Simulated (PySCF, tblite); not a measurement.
**C₈H₁₀Se: geometry, infrared bands and NMR shifts**

Wanted: the infrared bands and NMR shifts of C₈H₁₀Se (`CC#C[C@@H]1C=C[Se]CC1`), by calculation.

The runs use tblite 0.8.0 and PySCF 2.14.0, with density-fitted response routines of our own; the level of theory stands in each step. All values are computed, except where a source is named. Atoms count from 0, in the outputs and in this text.

## Step 1: The molecule as given

19 atoms, charge 0, multiplicity 1; geometry from: force field or distance geometry start.

Bonds of the start (Å): C0–C1 1.49, C1–C2 1.19, C2–C3 1.48, C3–C4 1.45, C4–C5 1.33, C5–Se6 1.93, Se6–C7 1.97, C7–C8 1.54, C8–C3 1.50, C0–H9 1.11, C0–H10 1.11, C0–H11 1.11, C3–H12 1.14, C4–H13 1.10, C5–H14 1.10, C7–H15 1.11, C7–H16 1.10, C8–H17 1.12, C8–H18 1.10.

## Step 2: Relaxing the molecule with GFN2-xTB

Job settings and geometry (Å):

```
{"job": {"kind": "relax", "xc": "GFN2-xTB", "basis": "xTB"}, "charge": 0, "multiplicity": 1}
C      3.350100     0.489000    -0.497100
C      1.971700    -0.041800    -0.324500
C      0.873800    -0.477600    -0.182200
C     -0.499300    -0.993800    -0.010700
C     -1.314300    -0.825600    -1.200400
C     -2.131400     0.201800    -1.437300
Se    -2.281800     1.598200    -0.106900
C     -1.107000     1.039500     1.370500
C     -1.092200    -0.498800     1.280600
H      3.362800     1.582500    -0.296300
H      4.065200    -0.017700     0.181600
H      3.641000     0.345700    -1.556500
H     -0.411500    -2.116900     0.148400
H     -1.258100    -1.584500    -1.996400
H     -2.713000     0.276900    -2.366700
H     -1.585600     1.380900     2.313500
H     -0.080100     1.393400     1.210000
H     -2.172600    -0.803100     1.285600
H     -0.627500    -0.939100     2.177100
```

Launch:

```bash
OMP_NUM_THREADS=1 python probes_run.py task.json out
```

One launch serves the whole session: the jobs run in the order shown.

Output:

```text
step      E/eV     max force
  0    -688.44337    2.959
  1    -688.57483    4.592
  2    -688.66015    2.467
  3    -688.73830    0.805
  4    -688.77126    0.506
  5    -688.82083    0.749
  6    -688.84459    0.344
  7    -688.86037    0.316
  8    -688.87136    0.276
  9    -688.87964    0.234
 10    -688.88499    0.132
 11    -688.88822    0.134
 12    -688.89005    0.111
 13    -688.89134    0.085
 14    -688.89259    0.075
 15    -688.89387    0.082
 16    -688.89509    0.090
 17    -688.89621    0.098
 18    -688.89736    0.098
 19    -688.89866    0.084
 20    -688.89997    0.075
 21    -688.90102    0.075
 22    -688.90183    0.067
 23    -688.90269    0.075
 24    -688.90375    0.083
 25    -688.90484    0.084
 26    -688.90568    0.059
 27    -688.90625    0.057
 28    -688.90676    0.063
 29    -688.90728    0.055
 30    -688.90770    0.051
 31    -688.90799    0.038
 32    -688.90825    0.041
 33    -688.90853    0.043
 34    -688.90877    0.033
 35    -688.90895    0.032
 36    -688.90908    0.029
 37    -688.90924    0.033
 38    -688.90945    0.033
 39    -688.90967    0.033
 40    -688.90986    0.027
 41    -688.91002    0.028
 42    -688.91017    0.031
 43    -688.91034    0.034
 44    -688.91052    0.031
 45    -688.91069    0.031
 46    -688.91086    0.037
 47    -688.91101    0.030
 48    -688.91112    0.027
 49    -688.91120    0.020
 50    -688.91127    0.026
 51    -688.91136    0.028
 52    -688.91147    0.034
 53    -688.91158    0.034
 54    -688.91166    0.020
 55    -688.91171    0.015
 56    -688.91173    0.013
 57    -688.91176    0.017
 58    -688.91179    0.018
 59    -688.91182    0.014
 60    -688.91185    0.015
 61    -688.91189    0.018
 62    -688.91194    0.024
 63    -688.91202    0.030
 64    -688.91211    0.024
 65    -688.91218    0.021
 66    -688.91224    0.016
 67    -688.91232    0.021
 68    -688.91241    0.027
 69    -688.91250    0.025
 70    -688.91259    0.022
 71    -688.91266    0.021
 72    -688.91274    0.023
 73    -688.91284    0.024
 74    -688.91293    0.020
 75    -688.91300    0.020
 76    -688.91307    0.020
 77    -688.91314    0.022
 78    -688.91320    0.019
 79    -688.91325    0.013
 80    -688.91327    0.011
 81    -688.91329    0.010
 82    -688.91331    0.014
 83    -688.91332    0.009
```

Hardware: 1 thread of Arm Neoverse V1, shared host.

The steps of the relaxation: (not every step is listed)

```
step  energy from step 0 (eV)  largest force (eV/Å)
   0                   0.0000                2.9587
   1                  -0.1315                4.5923
   2                  -0.2168                2.4668
   3                  -0.2949                0.8046
   4                  -0.3279                0.5058
   5                  -0.3775                0.7487
   6                  -0.4012                0.3444
   7                  -0.4170                0.3158
   8                  -0.4280                0.2764
  15                  -0.4505                0.0816
  22                  -0.4585                0.0671
  29                  -0.4639                0.0549
  36                  -0.4657                0.0289
  43                  -0.4670                0.0336
  50                  -0.4679                0.0257
  57                  -0.4684                0.0166
  64                  -0.4687                0.0244
  71                  -0.4693                0.0208
  78                  -0.4698                0.0194
  79                  -0.4699                0.0135
  80                  -0.4699                0.0110
  81                  -0.4699                0.0102
  82                  -0.4699                0.0144
  83                  -0.4700                0.0094
```

Close pairs (by a distance rule), those that changed most:

| bond | before (Å) | after (Å) | change (Å) |
| --- | --- | --- | --- |
| C3–C4 | 1.452 | 1.506 | +0.055 |
| C5–Se6 | 1.935 | 1.890 | -0.045 |
| C0–C1 | 1.487 | 1.447 | -0.040 |
| C3–H12 | 1.138 | 1.098 | -0.039 |
| C3–C8 | 1.505 | 1.535 | +0.030 |
| C8–H17 | 1.122 | 1.094 | -0.029 |
| C7–C8 | 1.541 | 1.517 | -0.024 |
| C0–H9 | 1.112 | 1.090 | -0.022 |

The final coordinates are the input of the step that follows.

## Step 3: Infrared spectrum with GFN2-xTB

Job settings and geometry (Å):

```
{"job": {"kind": "ir", "xc": "GFN2-xTB", "basis": "xTB"}, "charge": 0, "multiplicity": 1}
C      3.316060     0.438565    -0.500567
C      1.984310    -0.093840    -0.310684
C      0.891003    -0.556340    -0.145678
C     -0.463374    -1.066999     0.029312
C     -1.257113    -0.745365    -1.209949
C     -2.108776     0.259872    -1.360492
Se    -2.547614     1.564895    -0.065962
C     -1.217254     1.006267     1.271235
C     -1.094644    -0.505005     1.310240
H      3.325064     1.508454    -0.293011
H      4.017438    -0.057883     0.169671
H      3.636285     0.276292    -1.529451
H     -0.403634    -2.159718     0.124580
H     -1.072814    -1.399493    -2.052484
H     -2.644150     0.408835    -2.288013
H     -1.556868     1.404927     2.228477
H     -0.263407     1.466017     1.004225
H     -2.081495    -0.955329     1.448607
H     -0.468821    -0.784900     2.162482
```

Output:

```text
mode    cm-1     km/mol
  1     -35.5      0.00
  2      35.3      0.69
  3      87.2      0.21
  4     133.0      1.99
  5     222.4      2.98
  6     235.3      2.24
  7     275.6      0.24
  8     286.0      0.23
  9     326.4      0.78
 10     371.3      1.60
 11     459.0      1.18
 12     470.9      1.23
 13     553.9     10.24
 14     580.1     10.34
 15     689.0      5.92
 16     697.0     14.23
 17     799.8     13.38
 18     861.1     11.14
 19     877.4      0.36
 20     891.3     20.89
 21     974.4      7.86
 22    1004.3      2.29
 23    1025.1      7.25
 24    1028.1      6.52
 25    1098.8      8.72
 26    1112.9      0.13
 27    1154.4      6.94
 28    1182.8     16.55
 29    1202.2      4.10
 30    1241.6     17.32
 31    1270.8     13.88
 32    1283.6      3.92
 33    1295.5     32.29
 34    1338.0      2.48
 35    1391.6      2.22
 36    1426.3      3.81
 37    1457.6      4.58
 38    1457.9      4.53
 39    1468.4      2.46
 40    1652.0     29.65
 41    2412.7      6.92
 42    2888.9     40.79
 43    2952.6     30.40
 44    2957.9     14.82
 45    2967.6     32.60
 46    2973.2     36.81
 47    3001.6     25.97
 48    3002.8     23.40
 49    3010.6     32.45
 50    3039.2     11.01
 51    3052.5     50.14
```

Hardware: 1 thread of Arm Neoverse V1, shared host.

Which atoms move in the most intense modes:

```csv
cm⁻¹,km/mol,atoms
1296,32.3,"C3 22 %, H13 22 %, H14 11 %"
1652,29.6,"C4 55 %, C5 40 %"
2889,40.8,H12 93 %
2953,30.4,"H18 51 %, H17 24 %, H16 17 %"
2968,32.6,"H17 55 %, H16 17 %, H15 14 %"
2973,36.8,"H15 73 %, H17 13 %"
3011,32.5,"H11 43 %, H10 28 %, H9 26 %"
3052,50.1,"H14 54 %, H13 38 %"
```

## Step 4: NMR shieldings: PBE0/pcSseg-1

The job, as its differences from that of step 3:

```diff
@@ -1,2 +1,2 @@
-{"job": {"kind": "ir", "xc": "GFN2-xTB", "basis": "xTB"}, "charge": 0, "multiplicity": 1}
+{"job": {"kind": "nmr", "xc": "PBE0", "basis": "pcSseg-1"}, "charge": 0, "multiplicity": 1}
 C      3.316060     0.438565    -0.500567
```

Level: GIAO PBE0/pcSseg-1 NMR shielding, non-relativistic, gas phase.

Output:

```text
coarse grid: 73496 points
cycle   1  E = -2711.3297225636  dE =  2.796e-01  |g| = 7.718e-01  |ddm| = 4.586e+00
cycle   2  E = -2711.3309255774  dE = -1.203e-03  |g| = 5.769e-01  |ddm| = 1.119e+00
cycle   3  E = -2711.3767455742  dE = -4.582e-02  |g| = 1.844e-01  |ddm| = 7.304e-01
cycle   4  E = -2711.3839339147  dE = -7.188e-03  |g| = 7.953e-02  |ddm| = 2.745e-01
cycle   5  E = -2711.3854552380  dE = -1.521e-03  |g| = 2.359e-02  |ddm| = 7.775e-02
cycle   6  E = -2711.3855908979  dE = -1.357e-04  |g| = 5.435e-03  |ddm| = 2.445e-02
cycle   7  E = -2711.3855975940  dE = -6.696e-06  |g| = 1.567e-03  |ddm| = 6.886e-03
final grid: 156464 points
cycle   8  E = -2711.3855872397  dE =  1.019e-06  |g| = 2.620e-03  |ddm| = 5.911e-03
cycle   9  E = -2711.3855831913  dE =  4.048e-06  |g| = 4.829e-03  |ddm| = 5.984e-03
cycle  10  E = -2711.3855889006  dE = -5.709e-06  |g| = 4.889e-04  |ddm| = 3.783e-03
cycle  11  E = -2711.3855889581  dE = -5.751e-08  |g| = 8.790e-05  |ddm| = 4.337e-04
cycle  12  E = -2711.3855889601  dE = -1.998e-09  |g| = 2.203e-05  |ddm| = 1.252e-04
cycle  13  E = -2711.3855889602  dE = -8.640e-11  |g| = 2.958e-06  |ddm| = 2.185e-05
converged SCF energy = -2711.3855889602

GIAO shielding tensors (ppm)
atom      isotropic    diamagn.    paramagn.     s11        s22        s33       span
  0 C      182.172     253.471     -71.299    174.827    174.996    196.693     21.867
  1 C       98.609     268.353    -169.744     14.640     29.507    251.679    237.038
  2 C      100.302     267.740    -167.438      9.628     14.143    277.134    267.506
  3 C      157.970     243.782     -85.811    145.253    155.125    173.533     28.280
  4 C       56.045     253.564    -197.520    -52.903     62.186    158.850    211.753
  5 C       55.054     252.461    -197.407    -50.872     61.290    154.746    205.618
  6 Se    1562.962    2996.470   -1433.508   1127.762   1689.660   1871.464    743.701
  7 C      159.981     245.962     -85.981    148.096    160.035    171.813     23.717
  8 C      156.547     245.532     -88.985    143.162    152.992    173.488     30.326
  9 H       29.659      30.544      -0.885     24.105     28.699     36.172     12.068
 10 H       29.709      27.695       2.014     24.333     27.734     37.061     12.729
 11 H       29.640      28.210       1.430     24.293     27.865     36.763     12.470
 12 H       28.534      29.791      -1.257     24.008     26.233     35.360     11.352
 13 H       25.517      30.466      -4.949     22.505     25.986     28.060      5.555
 14 H       25.409      29.243      -3.834     22.081     24.993     29.154      7.073
 15 H       29.317      28.848       0.470     23.287     27.213     37.452     14.165
 16 H       27.826      30.203      -2.376     23.087     25.774     34.617     11.530
 17 H       29.801      30.015      -0.214     25.462     28.122     35.819     10.357
 18 H       29.580      30.042      -0.462     24.977     27.531     36.231     11.254
```

It took 52 s on 1 thread of Arm Neoverse V1, shared host; peak memory 1.1 GiB.

The references, computed at this level on geometries of the same kind, shield at (ppm): 1H TMS 31.72, 13C TMS 186.9, 77Se Me2Se 1758. Their shielding less the atom's gives the shift. The references are single molecules in the gas phase. Atoms listed in one row are averaged.

```csv
atoms,environment,σ (ppm),δ (ppm)
C5,alkene CH,55.1,131.9
C4,alkene CH,56.0,130.9
C1,alkyne carbon,98.6,88.3
C2,alkyne carbon,100.3,86.6
C8,sp3 CH2 in a ring,156.5,30.4
C3,allylic sp3 CH,158.0,29.0
C7,sp3 CH2 bonded to Se,160.0,26.9
C0,propargylic methyl carbon,182.2,4.8
H14,hydrogen on an alkene CH,25.41,6.31
H13,hydrogen on an alkene CH,25.52,6.20
H16,hydrogen on an sp3 CH2 bonded to Se,27.83,3.89
H12,hydrogen on an allylic sp3 CH,28.53,3.18
H15,hydrogen on an sp3 CH2 bonded to Se,29.32,2.40
H18,hydrogen on an sp3 CH2 in a ring,29.58,2.14
"H9, H10, H11",hydrogen on a propargylic methyl carbon,29.67,2.05
H17,hydrogen on an sp3 CH2 in a ring,29.80,1.92
Se6,"selenium bonded to 2 C, in a 6-membered ring",1563,195
```

Charges from the same density, by scheme (e):

```csv
atoms,Mulliken,IAO,Hirshfeld,ESP fit
C0,-0.18,-0.44,-0.10,-0.58
C1,-0.37,-0.06,-0.05,0.30
C2,0.12,-0.08,-0.06,-0.55
C3,-0.31,-0.12,-0.01,0.60
C4,-0.06,-0.17,-0.06,-0.42
C5,-0.19,-0.30,-0.09,-0.19
Se6,-0.02,0.19,0.05,-0.12
C7,-0.28,-0.37,-0.08,-0.06
C8,-0.13,-0.25,-0.07,-0.50
```

Mayer bond orders: C0–C1 1.23, C1–C2 2.67, C2–C3 0.97, C3–C4 1.02, C4–C5 1.84, C5–Se6 1.07, Se6–C7 1.01, C7–C8 1.01, C8–C3 1.04.

Ring of atoms C3, C4, C5, Se6, C7, C8: NICS(0) -2.4, NICS(1) -1.9, NICS(1)zz 3.5 ppm (means of both faces).

## Step 5: Outcome

| quantity | value |
| --- | --- |
| strongest single infrared mode (GFN2-xTB) | 3052 cm⁻¹, 50 km/mol |
| zero-point energy (GFN2-xTB) | 94.6 kcal/mol |
| 13C shifts against TMS (PBE0/pcSseg-1) | 131.9, 130.9, 88.3, 86.6, 30.4, 29.0, 26.9, 4.8 ppm |
| 1H shifts against TMS (PBE0/pcSseg-1, means over atoms taken as alike) | 6.31, 6.20, 3.89, 3.18, 2.40, 2.14, 2.05, 1.92 ppm |
| 77Se shifts against Me2Se (PBE0/pcSseg-1) | 195 ppm |

**Reading.** Relaxing lowered the energy by 0.470 eV in 83 steps; the close pair that moved most is C3–C4, from 1.452 to 1.506 Å. The lowest mode is imaginary (36i cm⁻¹), so the xTB geometry is not a minimum. The strongest single mode, at 3052 cm⁻¹, moves mainly H14 and H13. GFN2-xTB is a fitted tight-binding method: band positions and strengths are rough. Its intensities can rank the bands wrongly. At PBE0/pcSseg-1: Shielding is most anisotropic at Se6 (span 744 ppm, paramagnetic term -1434 ppm). Spin-orbit coupling is left out, which matters for shieldings and couplings at and beside the heavy atoms.
